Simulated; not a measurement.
# BeHg: what a guessed cell relaxes into, part 3 of 4

Where does this trial cell of BeHg go when cell and atoms are let free?

DFT PBE, scalar-relativistic, plane waves, PAW.

### Step 5. Relaxation on the finer mesh

The end of the coarse run is the new start.

Input file input.yaml:

```yaml
crystal:
  lattice:
    - [2.9777542958, 0.0, 0.0]
    - [0.0, 2.9777542958, 0.0]
    - [0.0, 0.0, 32.1300368876]
  atoms:
    - { symbol: Be, position: [0.0, 0.0, 0.2645499608] }
    - { symbol: Be, position: [0.5, 0.5, 0.2645499608] }
    - { symbol: Hg, position: [0.0, 0.5, 0.1857414818] }
    - { symbol: Hg, position: [0.5, 0.0, 0.3433584399] }
  periodic: [true, true, false]
basis:
  ecutwfc: 420
kpoints:
  mp_grid: { grid: [16, 16, 1] }
hamiltonian:
  xc: pbe
scf:
  occupations: { method: gaussian, width: 0.1 }
output:
  forces: true
  stress: true
  eigenvalues: true
  write_density: true
  write_potential: true
  elf: true
  volumetric_format: npy
relax:
  adjacent_minimum: "off"
  f_tol: 0.01
  max_steps: 80
  cell: { stress_2d_tol: 0.02 }
```

Started as:

```console
> dft run input.yaml --threads 1 --pin off --max-ram 2048MiB --backend cpu --events-out ev --progress --plain --runs-dir out
```

Log:

```text
Warning: crystal.periodic: the lattice vector that does not repeat stood 0.000° off the slab's normal, 32.130 Å along it as the deck builds it. The run solves the slab on a vector along the normal, 33.928 Å long, with every atom where it was (on the deck's vector they left 27.07 Å outside them, and the widest stretch free of ions among them is 2.53 Å). A fractional position that the run reports is one of the run's cell, which starts as this one, and not of the deck's: it goes into a deck with that cell's vectors. The slab on that cell runs as it stands in a deck that lists each atom with its symbol and moment, types crystal.periodic and leaves out crystal.checkpoint, crystal.saddle_side, crystal.structure_sha256, crystal.space_group, crystal.setting, crystal.reduce_to_primitive, crystal.supercell, crystal.defects and each atom's wyckoff. Where those keys changed the vectors of the plane, lay the indices of each lattice_plane and lattice_line anew on these rows. Along the normal they count this vector already. An outside_sphere can name other atoms there (type this run's as sites). In the order of the run's atom list the slab is: crystal.lattice: [[2.9777542958, 0.0, 0.0], [0.0, 2.9777542958, 0.0], [0.0, 0.0, 33.9284773557286]]; position: [0.0, 0.0, 0.2505270103929956]; position: [0.5, 0.5, 0.2505270103929956]; position: [0.0, 0.5, 0.17589591773365706]; position: [0.5, 0.0, 0.32515810314703336];
Warning: RAYON_NUM_THREADS=1 ignored (pool sized by the plan → 1); use --threads N
crystal.periodic: the lattice vector that does not repeat stood 0.000° off the slab's normal, 32.130 Å along it as the deck builds it. The run solves the slab on a vector along the normal, 33.928 Å long, with every atom where it was (on the deck's vector they left 27.07 Å outside them, and the widest stretch free of ions among them is 2.53 Å). A fractional position that the run reports is one of the run's cell, which starts as this one, and not of the deck's: it goes into a deck with that cell's vectors. The slab on that cell runs as it stands in a deck that lists each atom with its symbol and moment, types crystal.periodic and leaves out crystal.checkpoint, crystal.saddle_side, crystal.structure_sha256, crystal.space_group, crystal.setting, crystal.reduce_to_primitive, crystal.supercell, crystal.defects and each atom's wyckoff. Where those keys changed the vectors of the plane, lay the indices of each lattice_plane and lattice_line anew on these rows. Along the normal they count this vector already. An outside_sphere can name other atoms there (type this run's as sites). In the order of the run's atom list the slab is: crystal.lattice: [[2.9777542958, 0.0, 0.0], [0.0, 2.9777542958, 0.0], [0.0, 0.0, 33.9284773557286]]; position: [0.0, 0.0, 0.2505270103929956]; position: [0.5, 0.5, 0.2505270103929956]; position: [0.0, 0.5, 0.17589591773365706]; position: [0.5, 0.0, 0.32515810314703336];
[... 9 set-up lines as earlier in the session ...]
Crystal: 4 atoms, lattice volume = 300.845 Å³
Basis set: ecut = 420 eV, 5677 PW (Γ), exchange–correlation on 40×40×480 points (8 copies of the dense FFT grid, shifted against one another)
Bands: 27, of which v1, the nominal top of the filled ones, is band 22 counted from 1 (21 counted from 0)
[... 1 set-up line as earlier in the session ...]
Space group: P4/nmm (ITA 129), of the structure as read, at distance tolerance 6.7e-5 Å
k-points: 45 of 256
[... 8 set-up lines as earlier in the session ...]
SCF iter   1: F=—  HF=-27810.398015 eV  |F-HF|=—  |Δ(HF+E_count)|=         —  Δρ=1.25e-3  dr2=1.71e-2  ethr=1.77e-3  ⟨swp⟩=15.9  Hψ=10233  notcnv=0
preconditioner: auto → LDOS  [metal: Δε(μ)=0.048 eV  Ē_g=9.057 eV  σ=0.100 eV  W_gap=0.26  n_scr=20 (ndim 8)  ℏωp=11.3 eV  f_vac=0.728  D(μ)=1.22/eV (n_scr^D=8)  β→1.0]
SCF iter   2: F=—  HF=-27810.399783 eV  |F-HF|=—  |Δ(HF+E_count)|=   1.77e-3  Δρ=1.23e-3  dr2=1.05e-2  ethr=3.89e-5  ⟨swp⟩=3.1  Hψ=3274  notcnv=0  defer=22
SCF iter   3: F=—  HF=-27810.398012 eV  |F-HF|=—  |Δ(HF+E_count)|=   1.77e-3  Δρ=2.77e-4  dr2=6.41e-4  ethr=2.39e-5  ⟨swp⟩=2.8  Hψ=2254  notcnv=0  defer=22
SCF iter   4: F=—  HF=-27810.397915 eV  |F-HF|=—  |Δ(HF+E_count)|=   9.69e-5  Δρ=4.33e-5  dr2=9.07e-6  ethr=1.46e-6  ⟨swp⟩=3.3  Hψ=2581  notcnv=0  defer=22
SCF iter   5: F=—  HF=-27810.397938 eV  |F-HF|=—  |Δ(HF+E_count)|=   2.27e-5  Δρ=1.18e-5  dr2=6.23e-7  ethr=2.06e-8  ⟨swp⟩=3.6  Hψ=2988  notcnv=0  defer=22
iter 6 did not close the SCF: its close was put off until two iterations running show no level that it waits for move by more than its bar (scf_convergence_deferred on its scf_iter line)
SCF iter   6: F=-27810.397938 eV  HF=-27810.397938 eV  |F-HF|=3.32e-8  |Δ(HF+E_count)|=   9.77e-8  Δρ=3.92e-6  dr2=5.09e-8  ethr=2.27e-10  ⟨swp⟩=23.8  Hψ=14122  notcnv=0
iter 7 did not close the SCF: its close was put off until two iterations running show no level that it waits for move by more than its bar (scf_convergence_deferred on its scf_iter line)
SCF iter   7: F=-27810.397938 eV  HF=-27810.397938 eV  |F-HF|=1.26e-8  |Δ(HF+E_count)|=   3.85e-8  Δρ=1.29e-6  dr2=5.80e-9  ethr=1.16e-10  ⟨swp⟩=11.0  Hψ=9882  notcnv=0
SCF iter   8: F=-27810.397938 eV  HF=-27810.397938 eV  |F-HF|=9.24e-10  |Δ(HF+E_count)|=   1.38e-8  Δρ=1.64e-7  dr2=1.44e-10  ethr=1.32e-11  ⟨swp⟩=10.6  Hψ=9578  notcnv=0
SCF 1 converged in 8 iterations: F = -27810.397938 eV  dr2 = 1.44e-10
relax step   1: F+E_penalty+E_count = -27810.39793755 eV  Δ(F+E_penalty+E_count) = +0.000e0 eV  max|allowed force component| = 9.559e-2 eV/Å  Δτ_max = 0.0000 Å  P = -1.273 N/m  Ω = 300.845 Å³  fix = [c, alpha, beta]  reactions: c -0.000 N/m  (8 SCF iters, dr2 threshold 1.00e-7 eV, accepted)
Crystal: 4 atoms, lattice volume = 296.547 Å³
Basis set: ecut = 420 eV, 5661 PW (Γ), exchange–correlation on 40×40×480 points (8 copies of the dense FFT grid, shifted against one another)
[... 2 set-up lines as earlier in the session ...]
iter 1 solved again at ethr=9.18e-5 eV; its pass at ethr=3.10e-3 eV (dr2=4.04e-2 eV) is discarded
SCF iter   1: F=—  HF=-27810.420836 eV  |F-HF|=—  |Δ(HF+E_count)|=         —  Δρ=1.79e-3  dr2=3.69e-2  ethr=9.18e-5  ⟨swp⟩=3.0  Hψ=8924  notcnv=0
preconditioner: auto → LDOS  [metal: Δε(μ)=0.037 eV  Ē_g=8.986 eV  σ=0.100 eV  W_gap=0.21  n_scr=20 (ndim 8)  ℏωp=11.4 eV  f_vac=0.723  D(μ)=1.17/eV (n_scr^D=8)  β→1.0]
SCF iter   2: F=—  HF=-27810.418918 eV  |F-HF|=—  |Δ(HF+E_count)|=   1.92e-3  Δρ=1.39e-3  dr2=1.79e-2  ethr=8.39e-5  ⟨swp⟩=2.1  Hψ=2053  notcnv=0
SCF iter   3: F=—  HF=-27810.415781 eV  |F-HF|=—  |Δ(HF+E_count)|=   3.14e-3  Δρ=3.10e-4  dr2=1.15e-3  ethr=4.08e-5  ⟨swp⟩=3.0  Hψ=2611  notcnv=0  defer=5
SCF iter   4: F=—  HF=-27810.415660 eV  |F-HF|=—  |Δ(HF+E_count)|=   1.20e-4  Δρ=7.67e-5  dr2=4.57e-5  ethr=2.61e-6  ⟨swp⟩=2.9  Hψ=2280  notcnv=0  defer=5
SCF iter   5: F=—  HF=-27810.415640 eV  |F-HF|=—  |Δ(HF+E_count)|=   2.07e-5  Δρ=2.19e-5  dr2=2.00e-6  ethr=1.04e-7  ⟨swp⟩=3.4  Hψ=2403  notcnv=0  defer=5
SCF iter   6: F=-27810.415640 eV  HF=-27810.415640 eV  |F-HF|=4.86e-8  |Δ(HF+E_count)|=   4.74e-7  Δρ=8.65e-6  dr2=2.12e-7  ethr=9.09e-10  ⟨swp⟩=21.0  Hψ=13964  notcnv=0
SCF 2 converged in 6 iterations: F = -27810.415640 eV  dr2 = 2.12e-7
relax step   2: F+E_penalty+E_count = -27810.41564020 eV  Δ(F+E_penalty+E_count) = -1.770e-2 eV  max|allowed force component| = 1.623e-2 eV/Å  Δτ_max = 0.0891 Å  P = -0.676 N/m  Ω = 296.547 Å³  energy of the carried Pulay correction = +2.758e-4 eV  fix = [c, alpha, beta]  reactions: c -0.000 N/m  (6 SCF iters, dr2 threshold 4.00e-7 eV, accepted)
Crystal: 4 atoms, lattice volume = 292.596 Å³
Basis set: ecut = 420 eV, 5605 PW (Γ), exchange–correlation on 40×40×480 points (8 copies of the dense FFT grid, shifted against one another)
iter 1 solved again at ethr=3.13e-5 eV; its pass at ethr=3.10e-3 eV (dr2=1.38e-2 eV) is discarded
SCF iter   1: F=—  HF=-27810.420525 eV  |F-HF|=—  |Δ(HF+E_count)|=         —  Δρ=7.99e-4  dr2=1.32e-2  ethr=3.13e-5  ⟨swp⟩=2.8  Hψ=8269  notcnv=0
preconditioner: auto → LDOS  [metal: Δε(μ)=0.091 eV  Ē_g=9.027 eV  σ=0.100 eV  W_gap=0.48  n_scr=20 (ndim 8)  ℏωp=11.5 eV  f_vac=0.722  D(μ)=0.94/eV (n_scr^D=8)  β→1.0]
SCF iter   2: F=—  HF=-27810.418890 eV  |F-HF|=—  |Δ(HF+E_count)|=   1.63e-3  Δρ=5.49e-4  dr2=4.36e-3  ethr=3.00e-5  ⟨swp⟩=2.4  Hψ=1823  notcnv=0
SCF iter   3: F=—  HF=-27810.418327 eV  |F-HF|=—  |Δ(HF+E_count)|=   5.64e-4  Δρ=1.36e-4  dr2=2.78e-4  ethr=9.91e-6  ⟨swp⟩=2.5  Hψ=2129  notcnv=0
SCF iter   4: F=—  HF=-27810.418272 eV  |F-HF|=—  |Δ(HF+E_count)|=   5.45e-5  Δρ=3.09e-5  dr2=6.19e-6  ethr=6.33e-7  ⟨swp⟩=2.7  Hψ=2241  notcnv=0
SCF iter   5: F=—  HF=-27810.418271 eV  |F-HF|=—  |Δ(HF+E_count)|=   6.98e-7  Δρ=1.08e-5  dr2=4.25e-7  ethr=1.41e-8  ⟨swp⟩=3.3  Hψ=2540  notcnv=0
SCF iter   6: F=-27810.418271 eV  HF=-27810.418271 eV  |F-HF|=4.06e-8  |Δ(HF+E_count)|=   8.57e-8  Δρ=2.23e-6  dr2=1.88e-8  ethr=9.09e-10  ⟨swp⟩=19.4  Hψ=13047  notcnv=0
SCF 3 converged in 6 iterations: F = -27810.418271 eV  dr2 = 1.88e-8
relax step   3: F+E_penalty+E_count = -27810.41827149 eV  Δ(F+E_penalty+E_count) = -2.631e-3 eV  max|allowed force component| = 5.498e-3 eV/Å  Δτ_max = 0.0239 Å  P = +0.184 N/m  Ω = 292.596 Å³  energy of the carried Pulay correction = +5.329e-4 eV  fix = [c, alpha, beta]  reactions: c +0.000 N/m  (6 SCF iters, dr2 threshold 4.00e-7 eV, accepted)
Crystal: 4 atoms, lattice volume = 293.319 Å³
iter 1 solved again at ethr=4.82e-7 eV; its pass at ethr=3.10e-3 eV (dr2=2.12e-4 eV) is discarded
SCF iter   1: F=—  HF=-27810.418437 eV  |F-HF|=—  |Δ(HF+E_count)|=         —  Δρ=1.37e-4  dr2=2.26e-4  ethr=4.82e-7  ⟨swp⟩=3.8  Hψ=7967  notcnv=0
preconditioner: auto → LDOS  [metal: Δε(μ)=0.071 eV  Ē_g=9.051 eV  σ=0.100 eV  W_gap=0.38  n_scr=20 (ndim 8)  ℏωp=11.5 eV  f_vac=0.722  D(μ)=1.05/eV (n_scr^D=8)  β→1.0]
SCF iter   2: F=—  HF=-27810.418396 eV  |F-HF|=—  |Δ(HF+E_count)|=   4.12e-5  Δρ=1.06e-4  dr2=3.77e-5  ethr=4.82e-7  ⟨swp⟩=2.2  Hψ=1907  notcnv=0
SCF iter   3: F=—  HF=-27810.418496 eV  |F-HF|=—  |Δ(HF+E_count)|=   1.00e-4  Δρ=5.58e-5  dr2=1.28e-5  ethr=8.57e-8  ⟨swp⟩=3.2  Hψ=2903  notcnv=0
SCF iter   4: F=—  HF=-27810.418367 eV  |F-HF|=—  |Δ(HF+E_count)|=   1.29e-4  Δρ=1.35e-5  dr2=5.69e-7  ethr=2.90e-8  ⟨swp⟩=2.7  Hψ=2088  notcnv=0
SCF iter   5: F=-27810.418367 eV  HF=-27810.418367 eV  |F-HF|=1.18e-8  |Δ(HF+E_count)|=   9.17e-8  Δρ=2.09e-6  dr2=2.67e-8  ethr=8.48e-11  ⟨swp⟩=15.3  Hψ=13480  notcnv=0
SCF 4 converged in 5 iterations: F = -27810.418367 eV  dr2 = 2.67e-8
relax step   4: F+E_penalty+E_count = -27810.41836667 eV  Δ(F+E_penalty+E_count) = -9.518e-5 eV  max|allowed force component| = 4.825e-4 eV/Å  Δτ_max = 0.0037 Å  P = -0.002 N/m  Ω = 293.319 Å³  energy of the carried Pulay correction = +4.856e-4 eV  fix = [c, alpha, beta]  reactions: c -0.000 N/m  (5 SCF iters, dr2 threshold 3.73e-8 eV, accepted)
[... 1 set-up line as earlier in the session ...]
iter 1 solved again at ethr=6.88e-7 eV; its pass at ethr=3.10e-3 eV (dr2=3.03e-4 eV) is discarded
SCF iter   1: F=—  HF=-27810.417905 eV  |F-HF|=—  |Δ(HF+E_count)|=         —  Δρ=2.89e-5  dr2=4.44e-7  ethr=6.88e-7  ⟨swp⟩=5.3  Hψ=14475  notcnv=0
eigensolver tolerance schedule: the retry pair's looser diagonalisation over-reported the residual by 680.51 of it (diagonalisation noise at 0.18 of the residual, at the tolerance the schedule requests for it); recorded, not acted on — ethr = c·dr2/N_el stays at c = 1.0e-1
preconditioner: auto → LDOS  [metal: Δε(μ)=0.077 eV  Ē_g=9.044 eV  σ=0.100 eV  W_gap=0.42  n_scr=20 (ndim 8)  ℏωp=11.5 eV  f_vac=0.722  D(μ)=1.03/eV (n_scr^D=8)  β→1.0]
SCF iter   2: F=—  HF=-27810.417875 eV  |F-HF|=—  |Δ(HF+E_count)|=   2.99e-5  Δρ=9.11e-6  dr2=1.91e-7  ethr=1.01e-9  ⟨swp⟩=4.6  Hψ=3755  notcnv=0
SCF iter   3: F=—  HF=-27810.417875 eV  |F-HF|=—  |Δ(HF+E_count)|=   4.68e-8  Δρ=3.60e-6  dr2=4.47e-8  ethr=4.35e-10  ⟨swp⟩=2.5  Hψ=2296  notcnv=0
SCF iter   4: F=—  HF=-27810.417875 eV  |F-HF|=—  |Δ(HF+E_count)|=   1.90e-9  Δρ=9.64e-7  dr2=2.27e-9  ethr=1.02e-10  ⟨swp⟩=3.2  Hψ=2585  notcnv=0
SCF iter   5: F=—  HF=-27810.417875 eV  |F-HF|=—  |Δ(HF+E_count)|=  3.60e-10  Δρ=1.59e-7  dr2=1.95e-10  ethr=5.16e-12  ⟨swp⟩=3.0  Hψ=2618  notcnv=0
SCF iter   6: F=—  HF=-27810.417875 eV  |F-HF|=—  |Δ(HF+E_count)|=  2.80e-10  Δρ=3.22e-8  dr2=8.99e-12  ethr=1.00e-12  ⟨swp⟩=2.3  Hψ=1954  notcnv=0
SCF iter   7: F=-27810.417875 eV  HF=-27810.417875 eV  |F-HF|=1.02e-10  |Δ(HF+E_count)|=    0.00e0  Δρ=1.78e-8  dr2=1.67e-12  ethr=1.00e-12  ⟨swp⟩=13.0  Hψ=8473  notcnv=0
SCF 5 converged in 7 iterations: F = -27810.417875 eV  dr2 = 1.67e-12
relax step   5: F+E_penalty+E_count = -27810.41787518 eV  Δ(F+E_penalty+E_count) = +4.915e-4 eV  max|allowed force component| = 4.488e-4 eV/Å  Δτ_max = 0.0000 Å  P = -0.002 N/m  Ω = 293.319 Å³  fix = [c, alpha, beta]  reactions: c -0.000 N/m  stress off target by 1.68e-3 N/m on what of the cell is left free  SCF on the basis re-selected at this cell (its energy is not comparable with the rows above)  (7 SCF iters)
basis re-selected at this cell: Δ(F+E_penalty+E_count) = +4.915e-4 eV, ΔP = +0.000 N/m vs the last step (what re-selecting the basis moved, of the pressure what is left beyond the Pulay correction that the steps carried, after the strain that the cell walked since its last selection, with what the two solves' SCF thresholds leave and, on support functions, any second-order correction that the steps lacked; it is no measure of the basis error at this ecutwfc). This SCF's stress stands 1.68e-3 N/m from its target on what of the cell is left free (relax.cell.stress_2d_tol is 2.00e-2 N/m) and its largest allowed force component is 4.49e-4 eV/Å (relax.f_tol is 1.00e-2 eV/Å): within both
WARN: The output density's exchange-correlation potential varies sharply where the density is thin. Do not read a vacuum level from v_tot or v_xc, or from such a field of the output density. On a cell that repeats whose density bears no net charge and no dipole along the vacuum's axis use v_es (v_loc + v_h of the components); under efield.dipole_correction with no amplitude use v_es + v_field, which holds any external_charges[].barrier, or the levels of the report's work_function block, which leave it out; under a non-zero efield.amplitude the vacuum is tilted and has no level; on a cell that repeats and bears such a dipole with no correction it is tilted too, and efield.dipole_correction with no amplitude gives each side of its ramp a level where efield: is served; in a cell that repeats whose density bears a net charge (total_charge, or a fill off its count) it is curved and has none; of a slab under crystal.periodic whose density bears no net charge use v_es, which has a level on each side, short of where the two are joined; of another it falls or rises all the way out and has none; of a slab beside external_charges read slab_vacuum_level instead, which it has where they leave it neutral. The grid or the basis barely resolves most such structure, and the values can differ between equally converged runs; as a rule a tighter scf.convergence.dr2_threshold does not remove it. Where the density itself ripples (under the LDA too) a higher basis.ecutwfc lessens it. The files hold the spikes' plane waves up to the density's cutoff. Files: v_tot_of_output_density and the like, and their columns of v_z.tsv (output.write_potential); v_xc_of_output_density and the like, and their columns of v_comp_z.tsv (output.write_potential_components). Measured: with its Gaussian average of σ = 0.25 Å subtracted twice, the exchange-correlation potential is over 0.1 eV at 3 of the grid points where the equally averaged density (valence and model cores) is under 1e-3 e/Å³, and 0.138 eV at the most among them, at an averaged density of 1.2e-9 e/Å³. See output.write_potential in the manual, Limitations
SCF converged after 7 iterations
Free energy (F): -27810.417875 eV
Harris-Foulkes:  -27810.417875 eV  (|F-HF|=1.02e-10)
Internal energy: -27810.412715 eV  (E = F + TS)
E sigma→0 (E₀):  -27810.415295 eV
Entropy (-TS):   -0.005160 eV (-1.290 meV/atom)
Fermi energy:    -4.421159 eV
--- Per-component energies (eV) ---
  E_band       = -1577.692980
  E_kinetic    = 1244.727088
  E_local      = -119053.033910  (includes V_loc(G=0)·N_el)
  E_nonlocal   = 153.767891
  E_hartree    = 58763.753580
  E_xc         = -478.160042
  E_vxc        = -563.147362  (∫ρ·V_xc dr)
  E_paw        = -20008.439146  (= ΣΔE_a)
  E_vpaw       = -887.515911  (= ΣTr[D̂ρ^β])
  E_aug_tail   = 0.001860  (compensation charges beyond the density's cutoff)
  E_ewald      = 51566.969964
  E_smearing   = -0.005160  (= −TS)
  E_closure    = 0.000000  (closes the sum)
  Σ components = -27810.417875   (vs F -27810.417875, Δ=0.00e0)
--- Forces (eV/Å), atoms counted from 1 ---
  atom   1  Be    -0.00000000     0.00000000     0.00000000
  atom   2  Be     0.00000000    -0.00000000     0.00000000
  atom   3  Hg     0.00000000    -0.00000000    -0.00044881
  atom   4  Hg    -0.00000000     0.00000000     0.00044881
  max |Σ_I F_I| component: 3.47e-18 eV/Å
--- 2D stress c σ (N/m, compression-positive) ---
       -0.001678       0.000000      -0.000000
        0.000000      -0.001678       0.000000
       -0.000000       0.000000      -0.000000
  P = ½ c Tr σ = -0.0017 N/m
--- Band table (eV; the first three rows and the last of 45) ---
  k-point 0: bands = ["-119.2680", "-119.2680", "-67.6930", "-67.6930", "-67.6930", "-67.6930", "-67.6855", "-67.6855", "-13.0943", "-12.6221", "-12.5514", "-12.5505", "-12.2674", "-11.1356", "-10.6378", "-10.6378", "-10.6296", "-10.6296", "-10.2496", "-10.2495", "-8.9060", "-6.1701", "-2.4593", "-1.2680 (-1.2680°)", "-1.2680 (-1.2680°)", "-0.6546", "0.0611"]
  k-point 1: bands = ["-119.2679", "-119.2679", "-67.6954", "-67.6954", "-67.6928", "-67.6928", "-67.6853", "-67.6853", "-13.0293", "-12.5750", "-12.5140", "-12.4871", "-12.2288", "-11.1162", "-10.6820", "-10.6757", "-10.6340", "-10.6259", "-10.2793", "-10.2793", "-8.8588", "-6.0790", "-2.3807", "-1.6413 (-1.6413°)", "-1.2025 (-1.2025°)", "-0.5853", "0.1314"]
  k-point 2: bands = ["-119.2677", "-119.2677", "-67.7022", "-67.7022", "-67.6923", "-67.6923", "-67.6847", "-67.6847", "-12.8594", "-12.5294", "-12.4162", "-12.2136", "-12.0844", "-11.0767", "-10.7973", "-10.7744", "-10.6230", "-10.6155", "-10.3629", "-10.3629", "-8.7200", "-5.8170", "-2.5206", "-2.1524", "-1.0064 (-1.0064°)", "-0.3940", "0.3406"]
  k-point 44: bands = ["-119.2643", "-119.2643", "-67.7501", "-67.7501", "-67.7501", "-67.7501", "-67.6757", "-67.6757", "-12.2486", "-12.2486", "-11.5301", "-11.5301", "-11.5214", "-11.5214", "-10.7784", "-10.7784", "-9.5878", "-9.5878", "-7.0531", "-7.0531", "-3.3564", "-3.3564", "-2.3899", "-2.3899", "-1.7877", "-1.7877", "0.1883"]
  ° read free of the cell's end (the report's vacuum.weakly_bound_levels)
--- Relaxed structure (4 steps of the walk, 4 accepted, 1 SCFs on fresh bases) ---
  F+E_penalty+E_count = -27810.41787518 eV   max|allowed force component| = 4.488e-4 eV/Å   (the final SCF, on the basis selected at the relaxed cell)
  cell:  # Å, volume = 293.3191 Å³
    - [2.9402754544058785, 1.3266214461591806e-33, -5.015264463782335e-115]
    - [1.3266214461591806e-33, 2.9402754544058785, 1.6048322434282163e-113]
    - [-5.71438305143018e-114, 1.8285428891059337e-112, 33.9284773557286]
  atoms:
    - { symbol: Be, position: [-5.626227009307537e-33, 1.1116404387643572e-35, 0.2505270104166704] }
    - { symbol: Be, position: [0.5, 0.5, 0.2505270104166704] }
    - { symbol: Hg, position: [5.66677662076701e-33, 0.5, 0.17245703520289593] }
    - { symbol: Hg, position: [0.5, -1.920106212411165e-35, 0.3285969856304448] }
```

Run time: 83 s. Hardware: 1 thread of Intel Xeon 6975P-C (Granite Rapids), shared host; peak memory 0.71 GiB.

Relaxation path:

```csv
step,energy from step 1 (eV/cell),largest force component (eV/Å),area (Å²)
1,0.0000,0.0956,8.867
2,-0.0177,0.0162,8.740
3,-0.0203,0.0055,8.624
4,-0.0204,0.0005,8.645
5,-0.0199,0.0004,8.645
```

Step 1 is the start. The plane-wave basis is chosen anew at step 5, where the geometry repeats and the energy can jump. The program itself set the box along c to 33.9 Å, to cut off the images.

```csv
,before,after
a (Å),2.978,2.940
b (Å),2.978,2.940
γ (°),90.0,90.0
area (Å²/atom),2.22,2.16
thickness between outermost nuclei (Å),5.06,5.30
shortest distance (Å),2.106,2.079
layer group,p4/nmm (No. 64),p4/nmm (No. 64)
```

Density in a lattice plane of the grid's cell (edges 2.94 and 33.93 Å, at 0.000 of the third edge), which holds Be and Hg.

Ten even steps from '0' (0.00 e/Å³) to '9' (3.58 e/Å³):
```
000000
000000
000000
000000
000000
000000
000000
000000
000000
000000
000000
000000
004940
001210
000000
000000
000000
000000
000000
000000
```
Columns run along the first of these edges and rows up along the second, over one cell in 6 and 20 even steps from the bottom left corner. Atoms in the plane (fractional): Be at (1.00, 0.25), Hg at (0.50, 0.33).

ELF in the same plane.

Ten even steps from ' ' (0.00) to '@' (0.83):
```
            
            
            
            
            
            
            
            
            
            
            
    ......  
::--++++++--
..::--==--::
  ::@@@@@@::
......  ....
::::..  ..::
            
            
            
```
Columns run along the first of these edges and rows up along the second, over one cell in 6 and 20 even steps from the bottom left corner. Atoms in the plane (fractional): Be at (1.00, 0.25), Hg at (0.50, 0.33).

Both are smooth fields of the valence electrons: close to the nuclei they are not physical.

Maxima of ELF outside the ion cores: 0.84 between the atoms, 1.4 Å from Be.

(Continued in part 4 of 4.)
